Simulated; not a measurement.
# TiTe3Mo: a trial structure relaxed, part 2 of 3

Aim: relax a trial structure of TiTe3Mo and see where it ends.

DFT PBE, scalar-relativistic, plane waves, PAW. Earlier steps stand in the parts before.

### Step 4. Spin check on a coarse mesh

Contents of input.yaml:

```yaml
crystal:
  lattice:
    - [3.8024199312, 0.0, 0.0]
    - [0.0, 3.8024199312, 0.0]
    - [0.0, 0.0, 8.8836638511]
  atoms:
    - { symbol: Ti, position: [0.5, 0.5, 0.5], spin: 1.0 }
    - { symbol: Te, position: [0.5, 0.5, 0.0] }
    - { symbol: Te, position: [0.0, 0.0, 0.2095092861] }
    - { symbol: Te, position: [0.0, 0.0, 0.7904907139] }
    - { symbol: Mo, position: [0.0, 0.0, 0.5], spin: 1.0 }
basis:
  ecutwfc: 420
kpoints:
  mp_grid: { grid: [4, 4, 2] }
hamiltonian:
  xc: pbe
scf:
  occupations: { method: gaussian, width: 0.1 }
  lower_state_search: "off"
output:
  forces: true
  stress: true
  eigenvalues: true
  populations: true
magnetization:
  spin_polarized: true
```

Run with:

```bash
$ dft run input.yaml --threads 1 --pin off --max-ram 2560MiB --backend cpu --events-out ev --progress --plain --runs-dir out
```

Log, shortened:

```text
[...]
SCF converged after 21 iterations
Magnetization: 0.0000 μB (37.0000 up, 37.0000 down)
Absolute magnetization: 0.0000 μB (∫|ρ↑−ρ↓|, with the PAW one-centre terms)
Spin contamination: 0.0000 ħ² per cell (⟨S²⟩ above its minimum at these occupations)
[...]
        0.000000       0.018366       0.000000
        0.000000       0.000000       0.396614
  P = ⅓ Tr σ = 0.1444 GPa (1.444 kbar)
--- Band table (eV; the first three rows and the last of 24) ---
[...]
--- Löwdin populations: 5 sites ---
  site symbol       q [e]    m [muB]
     0     Ti     11.4039     0.0000
     1     Te     15.9853     0.0000
     2     Te     15.9415     0.0000
     3     Te     15.9415     0.0000
     4     Mo     14.3827    -0.0000
  spilling = 0.004662 (of n_electrons = 74.000000)
```

Run time: 23 s. Hardware: 1 thread of Arm Neoverse V1, shared host; peak memory 0.46 GiB.

Per atom:

```tsv
atom	Löwdin electrons
Ti1	11.40
Te2	15.99
Te3	15.94
Te4	15.94
Mo5	14.38
```

The Löwdin counts miss 0.35 of the 74 electrons, which the atomic orbitals do not span, so they are no charges.

The same cell is solved with trial moments on Mo and Ti. The largest site moment that stays is 0.00 μB and the cell's total 0.00 μB. The workflow keeps spin only above 0.25 μB on a site, so the next run goes without spin.

### Step 5. Final relaxation

The end of the coarse run is made exact in the group found at a tolerance of 0.06 Å and reduced to its primitive cell.

Contents of input.yaml:

```yaml
crystal:
  lattice:
    - [3.8024199312, 0.0, 0.0]
    - [0.0, 3.8024199312, 0.0]
    - [0.0, 0.0, 8.8836638511]
  atoms:
    - { symbol: Ti, position: [0.5, 0.5, 0.5] }
    - { symbol: Te, position: [0.5, 0.5, 0.0] }
    - { symbol: Te, position: [0.0, 0.0, 0.2095092861] }
    - { symbol: Te, position: [0.0, 0.0, 0.7904907139] }
    - { symbol: Mo, position: [0.0, 0.0, 0.5] }
basis:
  ecutwfc: 420
kpoints:
  mp_grid: { grid: [10, 10, 4] }
hamiltonian:
  xc: pbe
scf:
  occupations: { method: gaussian, width: 0.1 }
output:
  forces: true
  stress: true
  eigenvalues: true
  write_density: true
  write_potential: true
  elf: true
  volumetric_format: npy
relax:
  adjacent_minimum: "off"
  f_tol: 0.01
  max_steps: 80
  cell: { stress_tol: 0.05 }
```

Run with:

```bash
$ dft run input.yaml --threads 1 --pin off --max-ram 2560MiB --backend cpu --events-out ev --progress --plain --runs-dir out
```

Log:

```text
Warning: RAYON_NUM_THREADS=1 ignored (pool sized by the plan → 1); use --threads N
[... 10 set-up lines as earlier in the session ...]
Crystal: 5 atoms, lattice volume = 128.444 Å³
Basis set: ecut = 420 eV, 2501 PW (Γ), exchange–correlation on 54×54×120 points (8 copies of the dense FFT grid, shifted against one another)
Bands: 45, of which v1, the nominal top of the filled ones, is band 37 counted from 1 (36 counted from 0)
[... 1 set-up line as earlier in the session ...]
Space group: P4/mmm (ITA 123), of the structure as read, at distance tolerance 5.0e-5 Å
k-points: 63 of 400
[... 10 set-up lines as earlier in the session ...]
SCF iter   1: F=—  HF=-28393.385276 eV  |F-HF|=—  |Δ(HF+E_count)|=         —  Δρ=1.41e-2  dr2=5.22e-1  ethr=1.77e-3  ⟨swp⟩=6.7  Hψ=10541  notcnv=0
preconditioner: auto → Kerker (q_TF=auto, 2.489 Å⁻¹)  [metal: Δε(μ)=0.001 eV  Ē_g=5.774 eV  σ=0.100 eV  W_gap=0.01  n_scr=38 (ndim 8)  ℏωp=17.3 eV  f_vac=0.000  D(μ)=3.83/eV (n_scr^D=26)]
SCF iter   2: F=—  HF=-28393.350322 eV  |F-HF|=—  |Δ(HF+E_count)|=   3.50e-2  Δρ=7.29e-3  dr2=1.42e-1  ethr=7.05e-4  ⟨swp⟩=1.9  Hψ=3496  notcnv=0  defer=41
SCF iter   3: F=—  HF=-28393.338176 eV  |F-HF|=—  |Δ(HF+E_count)|=   1.21e-2  Δρ=7.74e-4  dr2=8.59e-4  ethr=1.92e-4  ⟨swp⟩=2.0  Hψ=3241  notcnv=0  defer=41
SCF iter   4: F=—  HF=-28393.338195 eV  |F-HF|=—  |Δ(HF+E_count)|=   1.82e-5  Δρ=2.27e-4  dr2=1.34e-4  ethr=1.16e-6  ⟨swp⟩=2.0  Hψ=3513  notcnv=0  defer=41
SCF iter   5: F=—  HF=-28393.338192 eV  |F-HF|=—  |Δ(HF+E_count)|=   2.34e-6  Δρ=5.49e-5  dr2=6.57e-6  ethr=1.80e-7  ⟨swp⟩=2.0  Hψ=3228  notcnv=0  defer=41
SCF iter   6: F=—  HF=-28393.338280 eV  |F-HF|=—  |Δ(HF+E_count)|=   8.79e-5  Δρ=2.39e-5  dr2=1.81e-6  ethr=8.87e-9  ⟨swp⟩=2.9  Hψ=5381  notcnv=0  defer=100
SCF iter   7: F=—  HF=-28393.338281 eV  |F-HF|=—  |Δ(HF+E_count)|=   2.80e-7  Δρ=7.60e-6  dr2=1.59e-7  ethr=2.44e-9  ⟨swp⟩=2.7  Hψ=4846  notcnv=0  defer=100
SCF iter   8: F=-28393.338281 eV  HF=-28393.338281 eV  |F-HF|=3.38e-9  |Δ(HF+E_count)|=   2.61e-8  Δρ=2.83e-6  dr2=1.69e-8  ethr=1.35e-10  ⟨swp⟩=13.4  Hψ=18390  notcnv=0
SCF 1 converged in 8 iterations: F = -28393.338281 eV  dr2 = 1.69e-8
relax step   1: F+E_penalty+E_count = -28393.33828059 eV  Δ(F+E_penalty+E_count) = +0.000e0 eV  max|allowed force component| = 2.206e-2 eV/Å  Δτ_max = 0.0000 Å  P = -0.185 GPa  Ω = 128.444 Å³  (8 SCF iters, dr2 threshold 1.00e-7 eV, accepted)
Crystal: 5 atoms, lattice volume = 127.683 Å³
Basis set: ecut = 420 eV, 2495 PW (Γ), exchange–correlation on 54×54×120 points (8 copies of the dense FFT grid, shifted against one another)
[... 2 set-up lines as earlier in the session ...]
iter 1 solved again at ethr=1.20e-5 eV; its pass at ethr=3.10e-3 eV (dr2=8.88e-3 eV) is discarded
SCF iter   1: F=—  HF=-28393.351972 eV  |F-HF|=—  |Δ(HF+E_count)|=         —  Δρ=2.12e-3  dr2=9.30e-3  ethr=1.20e-5  ⟨swp⟩=2.0  Hψ=15099  notcnv=0
preconditioner: auto → Kerker (q_TF=auto, 2.491 Å⁻¹)  [metal: Δε(μ)=0.013 eV  Ē_g=5.761 eV  σ=0.100 eV  W_gap=0.07  n_scr=38 (ndim 8)  ℏωp=17.4 eV  f_vac=0.000  D(μ)=4.50/eV (n_scr^D=38)]
SCF iter   2: F=—  HF=-28393.350581 eV  |F-HF|=—  |Δ(HF+E_count)|=   1.39e-3  Δρ=1.27e-3  dr2=3.66e-3  ethr=1.20e-5  ⟨swp⟩=1.0  Hψ=2835  notcnv=0
SCF iter   3: F=—  HF=-28393.349790 eV  |F-HF|=—  |Δ(HF+E_count)|=   7.91e-4  Δρ=1.95e-4  dr2=1.10e-4  ethr=4.95e-6  ⟨swp⟩=2.0  Hψ=3629  notcnv=0
SCF iter   4: F=—  HF=-28393.349865 eV  |F-HF|=—  |Δ(HF+E_count)|=   7.52e-5  Δρ=7.27e-5  dr2=1.35e-5  ethr=1.48e-7  ⟨swp⟩=2.0  Hψ=3423  notcnv=0
SCF iter   5: F=—  HF=-28393.349865 eV  |F-HF|=—  |Δ(HF+E_count)|=   1.43e-7  Δρ=1.91e-5  dr2=1.13e-6  ethr=1.82e-8  ⟨swp⟩=2.4  Hψ=4000  notcnv=0
SCF iter   6: F=-28393.349865 eV  HF=-28393.349865 eV  |F-HF|=2.18e-8  |Δ(HF+E_count)|=   4.89e-8  Δρ=4.83e-6  dr2=5.56e-8  ethr=6.76e-10  ⟨swp⟩=11.0  Hψ=19647  notcnv=0
SCF 2 converged in 6 iterations: F = -28393.349865 eV  dr2 = 5.56e-8
relax step   2: F+E_penalty+E_count = -28393.34986522 eV  Δ(F+E_penalty+E_count) = -1.158e-2 eV  max|allowed force component| = 7.579e-2 eV/Å  Δτ_max = 0.0374 Å  P = +0.165 GPa  Ω = 127.683 Å³  energy of the carried Pulay correction = +1.341e-4 eV  (6 SCF iters, dr2 threshold 5.00e-7 eV, accepted)
Crystal: 5 atoms, lattice volume = 127.995 Å³
iter 1 solved again at ethr=2.14e-6 eV; its pass at ethr=3.10e-3 eV (dr2=1.59e-3 eV) is discarded
SCF iter   1: F=—  HF=-28393.351519 eV  |F-HF|=—  |Δ(HF+E_count)|=         —  Δρ=8.08e-4  dr2=1.41e-3  ethr=2.14e-6  ⟨swp⟩=2.7  Hψ=12332  notcnv=0
preconditioner: auto → Kerker (q_TF=auto, 2.490 Å⁻¹)  [metal: Δε(μ)=0.028 eV  Ē_g=5.761 eV  σ=0.100 eV  W_gap=0.15  n_scr=38 (ndim 8)  ℏωp=17.4 eV  f_vac=0.000  D(μ)=4.39/eV (n_scr^D=38)]
SCF iter   2: F=—  HF=-28393.351364 eV  |F-HF|=—  |Δ(HF+E_count)|=   1.55e-4  Δρ=4.46e-4  dr2=4.38e-4  ethr=1.91e-6  ⟨swp⟩=1.0  Hψ=2836  notcnv=0
SCF iter   3: F=—  HF=-28393.351294 eV  |F-HF|=—  |Δ(HF+E_count)|=   7.00e-5  Δρ=7.80e-5  dr2=1.81e-5  ethr=5.92e-7  ⟨swp⟩=2.0  Hψ=3320  notcnv=0
SCF iter   4: F=—  HF=-28393.351388 eV  |F-HF|=—  |Δ(HF+E_count)|=   9.37e-5  Δρ=2.54e-5  dr2=1.94e-6  ethr=2.44e-8  ⟨swp⟩=2.0  Hψ=3622  notcnv=0
iter 5 did not close the SCF: its close was put off for the readings that it lacked (scf_convergence_deferred on its scf_iter line)
SCF iter   5: F=-28393.351387 eV  HF=-28393.351388 eV  |F-HF|=1.59e-7  |Δ(HF+E_count)|=   1.50e-7  Δρ=9.23e-6  dr2=2.72e-7  ethr=2.63e-9  ⟨swp⟩=2.1  Hψ=4499  notcnv=0
SCF iter   6: F=-28393.351388 eV  HF=-28393.351388 eV  |F-HF|=1.48e-8  |Δ(HF+E_count)|=   3.53e-9  Δρ=2.48e-6  dr2=2.22e-8  ethr=3.68e-10  ⟨swp⟩=7.8  Hψ=19692  notcnv=0
SCF 3 converged in 6 iterations: F = -28393.351388 eV  dr2 = 2.22e-8
relax step   3: F+E_penalty+E_count = -28393.35138758 eV  Δ(F+E_penalty+E_count) = -1.522e-3 eV  max|allowed force component| = 4.441e-2 eV/Å  Δτ_max = 0.0164 Å  P = -0.148 GPa  Ω = 127.995 Å³  energy of the carried Pulay correction = +7.897e-5 eV  (6 SCF iters, dr2 threshold 3.59e-7 eV, accepted)
Crystal: 5 atoms, lattice volume = 127.814 Å³
iter 1 solved again at ethr=1.53e-6 eV; its pass at ethr=3.10e-3 eV (dr2=1.13e-3 eV) is discarded
SCF iter   1: F=—  HF=-28393.351649 eV  |F-HF|=—  |Δ(HF+E_count)|=         —  Δρ=3.24e-4  dr2=1.13e-3  ethr=1.53e-6  ⟨swp⟩=2.7  Hψ=11913  notcnv=0
preconditioner: auto → Kerker (q_TF=auto, 2.491 Å⁻¹)  [metal: Δε(μ)=0.025 eV  Ē_g=5.762 eV  σ=0.100 eV  W_gap=0.14  n_scr=38 (ndim 8)  ℏωp=17.4 eV  f_vac=0.000  D(μ)=4.37/eV (n_scr^D=38)]
SCF iter   2: F=—  HF=-28393.351608 eV  |F-HF|=—  |Δ(HF+E_count)|=   4.06e-5  Δρ=1.70e-4  dr2=3.80e-4  ethr=1.53e-6  ⟨swp⟩=1.0  Hψ=2835  notcnv=0
SCF iter   3: F=—  HF=-28393.351586 eV  |F-HF|=—  |Δ(HF+E_count)|=   2.24e-5  Δρ=2.68e-5  dr2=6.62e-6  ethr=5.13e-7  ⟨swp⟩=1.1  Hψ=2845  notcnv=0
SCF iter   4: F=—  HF=-28393.351679 eV  |F-HF|=—  |Δ(HF+E_count)|=   9.32e-5  Δρ=1.11e-5  dr2=2.22e-7  ethr=8.95e-9  ⟨swp⟩=1.9  Hψ=3319  notcnv=0
iter 5 did not close the SCF: its close was put off for the readings that it lacked (scf_convergence_deferred on its scf_iter line)
SCF iter   5: F=-28393.351679 eV  HF=-28393.351679 eV  |F-HF|=1.45e-8  |Δ(HF+E_count)|=   7.94e-9  Δρ=4.16e-6  dr2=3.11e-8  ethr=3.00e-10  ⟨swp⟩=2.0  Hψ=5053  notcnv=0
SCF iter   6: F=-28393.351679 eV  HF=-28393.351679 eV  |F-HF|=2.40e-10  |Δ(HF+E_count)|=   4.31e-9  Δρ=1.20e-6  dr2=1.95e-9  ethr=4.20e-11  ⟨swp⟩=6.2  Hψ=16942  notcnv=0
SCF 4 converged in 6 iterations: F = -28393.351679 eV  dr2 = 1.95e-9
relax step   4: F+E_penalty+E_count = -28393.35167928 eV  Δ(F+E_penalty+E_count) = -2.917e-4 eV  max|allowed force component| = 3.951e-3 eV/Å  Δτ_max = 0.0011 Å  P = +0.001 GPa  Ω = 127.814 Å³  energy of the carried Pulay correction = +1.109e-4 eV  (6 SCF iters, dr2 threshold 3.24e-7 eV, accepted)
Basis set: ecut = 420 eV, 2495 PW (Γ), exchange–correlation on 54×54×128 points (8 copies of the dense FFT grid, shifted against one another)
[... 1 set-up line as earlier in the session ...]
iter 1 solved again at ethr=1.05e-7 eV; its pass at ethr=3.10e-3 eV (dr2=7.75e-5 eV) is discarded
SCF iter   1: F=—  HF=-28393.351330 eV  |F-HF|=—  |Δ(HF+E_count)|=         —  Δρ=1.41e-4  dr2=5.95e-7  ethr=1.05e-7  ⟨swp⟩=4.0  Hψ=18361  notcnv=0
preconditioner: auto → Kerker (q_TF=auto, 2.491 Å⁻¹)  [metal: Δε(μ)=0.029 eV  Ē_g=5.765 eV  σ=0.100 eV  W_gap=0.16  n_scr=38 (ndim 8)  ℏωp=17.4 eV  f_vac=0.000  D(μ)=4.36/eV (n_scr^D=38)]
SCF iter   2: F=—  HF=-28393.351523 eV  |F-HF|=—  |Δ(HF+E_count)|=   1.92e-4  Δρ=7.14e-5  dr2=1.52e-7  ethr=8.04e-10  ⟨swp⟩=2.2  Hψ=4393  notcnv=0
SCF iter   3: F=—  HF=-28393.351580 eV  |F-HF|=—  |Δ(HF+E_count)|=   5.78e-5  Δρ=1.09e-6  dr2=4.08e-10  ethr=2.05e-10  ⟨swp⟩=2.0  Hψ=3398  notcnv=0
SCF iter   4: F=—  HF=-28393.351580 eV  |F-HF|=—  |Δ(HF+E_count)|=   7.92e-9  Δρ=3.00e-7  dr2=8.13e-11  ethr=1.00e-12  ⟨swp⟩=2.2  Hψ=4975  notcnv=0
iter 5 did not close the SCF: its close was put off for the readings that it lacked (scf_convergence_deferred on its scf_iter line)
SCF iter   5: F=-28393.351580 eV  HF=-28393.351580 eV  |F-HF|=7.28e-12  |Δ(HF+E_count)|=  7.64e-11  Δρ=7.38e-8  dr2=1.04e-11  ethr=1.00e-12  ⟨swp⟩=1.0  Hψ=2835  notcnv=0
iter 6 did not close the SCF: its close was put off for the readings that it lacked (scf_convergence_deferred on its scf_iter line)
SCF iter   6: F=-28393.351580 eV  HF=-28393.351580 eV  |F-HF|=1.46e-11  |Δ(HF+E_count)|=  7.28e-12  Δρ=2.60e-8  dr2=1.63e-12  ethr=1.00e-12  ⟨swp⟩=1.0  Hψ=2835  notcnv=0
iter 7 did not close the SCF: its close was put off for the readings that it lacked (scf_convergence_deferred on its scf_iter line)
SCF iter   7: F=-28393.351580 eV  HF=-28393.351580 eV  |F-HF|=3.64e-12  |Δ(HF+E_count)|=  1.09e-11  Δρ=7.43e-9  dr2=1.51e-13  ethr=1.00e-12  ⟨swp⟩=1.0  Hψ=2835  notcnv=0
iter 8 did not close the SCF: its close was put off for the readings that it lacked (scf_convergence_deferred on its scf_iter line)
SCF iter   8: F=-28393.351580 eV  HF=-28393.351580 eV  |F-HF|=7.28e-12  |Δ(HF+E_count)|=  3.64e-12  Δρ=2.59e-9  dr2=1.75e-14  ethr=1.00e-12  ⟨swp⟩=1.0  Hψ=2835  notcnv=0
SCF iter   9: F=-28393.351580 eV  HF=-28393.351580 eV  |F-HF|=7.28e-12  |Δ(HF+E_count)|=    0.00e0  Δρ=1.13e-9  dr2=5.25e-15  ethr=1.00e-12  ⟨swp⟩=3.1  Hψ=8795  notcnv=0
SCF 5 converged in 9 iterations: F = -28393.351580 eV  dr2 = 5.25e-15
relax step   5: F+E_penalty+E_count = -28393.35158037 eV  Δ(F+E_penalty+E_count) = +9.891e-5 eV  max|allowed force component| = 3.939e-3 eV/Å  Δτ_max = 0.0000 Å  P = +0.001 GPa  Ω = 127.814 Å³  stress off target by 1.66e-2 GPa  SCF on the basis re-selected at this cell (its energy is not comparable with the rows above)  (9 SCF iters)
basis re-selected at this cell: Δ(F+E_penalty+E_count) = +9.891e-5 eV, ΔP = +0.000 GPa vs the last step (what re-selecting the basis moved, of the pressure what is left beyond the Pulay correction that the steps carried, after the strain that the cell walked since its last selection, with what the two solves' SCF thresholds leave and, on support functions, any second-order correction that the steps lacked; it is no measure of the basis error at this ecutwfc). The dense FFT grid was sized anew with the basis: this SCF ran on 27×27×64 points, the steps before it on 27×27×60, so part of this shift can come from that change (see relax.cell in the input reference). This SCF's stress stands 1.66e-2 GPa from its target on what of the cell is left free (relax.cell.stress_tol is 5.00e-2 GPa) and its largest allowed force component is 3.94e-3 eV/Å (relax.f_tol is 1.00e-2 eV/Å): within both
SCF converged after 9 iterations
Free energy (F): -28393.351580 eV
Harris-Foulkes:  -28393.351580 eV  (|F-HF|=7.28e-12)
Internal energy: -28393.329768 eV  (E = F + TS)
E sigma→0 (E₀):  -28393.340674 eV
Entropy (-TS):   -0.021812 eV (-4.362 meV/atom)
Fermi energy:    11.676414 eV
--- Per-component energies (eV) ---
  E_band       = -1017.227968
  E_kinetic    = 1253.815897
  E_local      = -5419.020164  (includes V_loc(G=0)·N_el)
  E_nonlocal   = -776.820895
  E_hartree    = 3020.468350
  E_xc         = -652.080073
  E_vxc        = -661.043396  (∫ρ·V_xc dr)
  E_paw        = -18236.311157  (= ΣΔE_a)
  E_vpaw       = -1455.095695  (= ΣTr[D̂ρ^β])
  E_aug_tail   = -0.000414  (compensation charges beyond the density's cutoff)
  E_ewald      = -7583.381313
  E_smearing   = -0.021812  (= −TS)
  E_closure    = -0.000000  (closes the sum)
  Σ components = -28393.351580   (vs F -28393.351580, Δ=0.00e0)
--- Forces (eV/Å), atoms counted from 1 ---
  atom   1  Ti     0.00000000    -0.00000000    -0.00000000
  atom   2  Te    -0.00000000    -0.00000000    -0.00000000
  atom   3  Te     0.00000000     0.00000000     0.00393931
  atom   4  Te    -0.00000000     0.00000000    -0.00393931
  atom   5  Mo     0.00000000     0.00000000     0.00000000
  max |Σ_I F_I| component: 8.36e-29 eV/Å
--- Stress (GPa, compression-positive) ---
        0.010083       0.000000      -0.000000
        0.000000       0.010083      -0.000000
       -0.000000      -0.000000      -0.016638
  P = ⅓ Tr σ = 0.0012 GPa (0.012 kbar)
--- Band table (eV; the first three rows and the last of 63) ---
  k-point 0: bands = ["-48.6757", "-45.7027", "-25.5703", "-25.5589", "-25.5589", "-25.5516", "-25.5468", "-25.5276", "-25.5229", "-25.5166", "-25.5062", "-25.4730", "-25.4453", "-25.4406", "-25.4406", "-25.4359", "-25.4359", "-22.9435", "-22.8931", "-22.8931", "-22.2194", "-21.6613", "-21.6613", "-1.9215", "-0.1322", "1.6357", "7.3116", "8.2330", "8.5953", "8.7004", "9.3759", "9.3759", "9.4983", "9.8081", "9.8081", "11.7465", "12.3872", "12.4672", "12.4672", "13.4226", "13.4226", "13.7911", "13.7911", "14.3303", "15.1772"]
  k-point 1: bands = ["-48.6757", "-45.7027", "-25.5705", "-25.5589", "-25.5589", "-25.5516", "-25.5468", "-25.5276", "-25.5229", "-25.5166", "-25.5062", "-25.4741", "-25.4440", "-25.4402", "-25.4402", "-25.4363", "-25.4363", "-22.9435", "-22.8931", "-22.8931", "-22.2194", "-21.6613", "-21.6613", "-1.8882", "-0.2722", "1.8204", "6.9737", "8.2489", "8.5954", "8.9504", "9.1852", "9.1852", "9.4983", "10.2141", "10.2141", "11.5165", "11.8691", "11.8691", "12.5900", "13.5115", "13.5115", "14.2094", "14.2094", "14.9597", "15.1796"]
  k-point 2: bands = ["-48.6757", "-45.7028", "-25.5706", "-25.5589", "-25.5589", "-25.5516", "-25.5468", "-25.5276", "-25.5229", "-25.5167", "-25.5062", "-25.4752", "-25.4428", "-25.4396", "-25.4396", "-25.4369", "-25.4369", "-22.9436", "-22.8931", "-22.8931", "-22.2194", "-21.6613", "-21.6613", "-1.8517", "-0.3993", "1.9950", "6.6975", "8.2583", "8.5955", "9.0796", "9.0796", "9.1417", "9.4983", "10.8211", "10.8211", "11.1334", "11.1334", "11.3307", "12.8074", "13.5255", "13.5255", "14.5693", "14.5693", "15.1953", "15.1971"]
  k-point 62: bands = ["-48.6678", "-45.7060", "-25.5662", "-25.5625", "-25.5625", "-25.5416", "-25.5341", "-25.5207", "-25.5197", "-25.5151", "-25.5150", "-25.4713", "-25.4416", "-25.4416", "-25.4384", "-25.4372", "-25.4372", "-22.9968", "-22.9968", "-22.9211", "-22.2321", "-21.6060", "-21.6060", "1.0492", "1.0605", "1.1483", "6.1038", "6.1038", "8.1087", "8.1087", "8.8749", "9.0384", "9.0743", "9.0743", "9.2065", "9.7394", "10.2810", "12.4508", "12.6778", "12.6778", "13.0060", "13.2649", "13.6481", "13.6481", "14.1169"]
--- Relaxed structure (4 steps of the walk, 4 accepted, 1 SCFs on fresh bases) ---
  F+E_penalty+E_count = -28393.35158037 eV   max|allowed force component| = 3.939e-3 eV/Å   (the final SCF, on the basis selected at the relaxed cell)
  cell:  # Å, volume = 127.8138 Å³
    - [3.7664147825748335, 2.90286252113799e-34, 0.0]
    - [2.90286252113799e-34, 3.7664147825748335, 0.0]
    - [0.0, 0.0, 9.009927533542223]
  atoms:
    - { symbol: Ti, position: [0.49999999999999994, 0.49999999999999994, 0.5] }
    - { symbol: Te, position: [0.49999999999999994, 0.49999999999999994, 2.343254096579094e-19] }
    - { symbol: Te, position: [-5.555684132665135e-35, 2.0378755899733223e-35, 0.21200238832582546] }
    - { symbol: Te, position: [-4.906729575858113e-36, 2.0180903900706685e-35, 0.7879976116741744] }
    - { symbol: Mo, position: [3.884230444888956e-34, 1.9587347903627076e-35, 0.5] }
```

Wall time 2.2 min (1 thread of Arm Neoverse V1, shared host); peak memory 0.58 GiB.

Relaxation path:

| step | energy from step 1 (eV/cell) | largest force component (eV/Å) | pressure (GPa) | volume (Å³) |
| --- | --- | --- | --- | --- |
| 1 | 0.0000 | 0.0221 | -0.19 | 128.44 |
| 2 | -0.0116 | 0.0758 | 0.16 | 127.68 |
| 3 | -0.0131 | 0.0444 | -0.15 | 127.99 |
| 4 | -0.0134 | 0.0040 | 0.00 | 127.81 |
| 5 | -0.0133 | 0.0039 | 0.00 | 127.81 |

Step 1 is the start. Step 5 repeats the geometry before it on a plane-wave basis chosen anew for that cell, so its energy need not be comparable with the rows above.

|  | before | after | change |
| --- | --- | --- | --- |
| a (Å) | 3.802 | 3.766 | -0.9 % |
| b (Å) | 3.802 | 3.766 | -0.9 % |
| c (Å) | 8.884 | 9.010 | +1.4 % |
| volume (Å³/atom) | 25.69 | 25.56 | -0.5 % |
| shortest distance (Å) | 2.581 | 2.595 | +0.6 % |
| space group (0.01 Å) | P4/mmm | P4/mmm | same |

Forces and stress were held to the start's 16 operations: a distortion of lower symmetry was not tested.

Density in a lattice plane of the grid's cell (edges 3.77 and 9.01 Å, at 0.000 of the third edge), which holds Te and Mo.

Ten even steps from '0' (0.07 e/Å³) to '9' (16.40 e/Å³):
```
0000000000
0000000000
3100000001
9500000005
6300000003
0000000000
0000000000
0000000000
3200000002
3310000013
3200000002
0000000000
0000000000
0000000000
6300000003
9500000005
3100000001
0000000000
0000000000
0000000000
```
Columns run along the first of these edges and rows up along the second, over one cell in 10 and 20 even steps from the bottom left corner. Atoms in the plane (fractional): Te at (1.00, 0.21), Te at (1.00, 0.79), Mo at (0.00, 0.50).

ELF in the same plane.

Ten even steps from '0' (0.02) to '9' (0.72):
```
5421111124
7874111478
2477313774
0057414750
0157414751
5677313776
6665323566
5422444224
9952464259
3872575278
9952464259
5422444224
6665323566
5677313776
0157414751
0057414750
2477313774
7874111478
5421111124
0000111000
```
Columns run along the first of these edges and rows up along the second, over one cell in 10 and 20 even steps from the bottom left corner. Atoms in the plane (fractional): Te at (1.00, 0.21), Te at (1.00, 0.79), Mo at (0.00, 0.50).

Both are smooth fields of the valence electrons: close to the nuclei they are not physical.

The highest ELF values outside the cores: 0.63 beside Te, off the lines to its neighbours, 1.3 Å from Te; 0.56 on the Te–Te line, 1.2 Å from Te; 0.53 between the atoms, 1.8 Å from Mo.

[end of part 2 of 3]
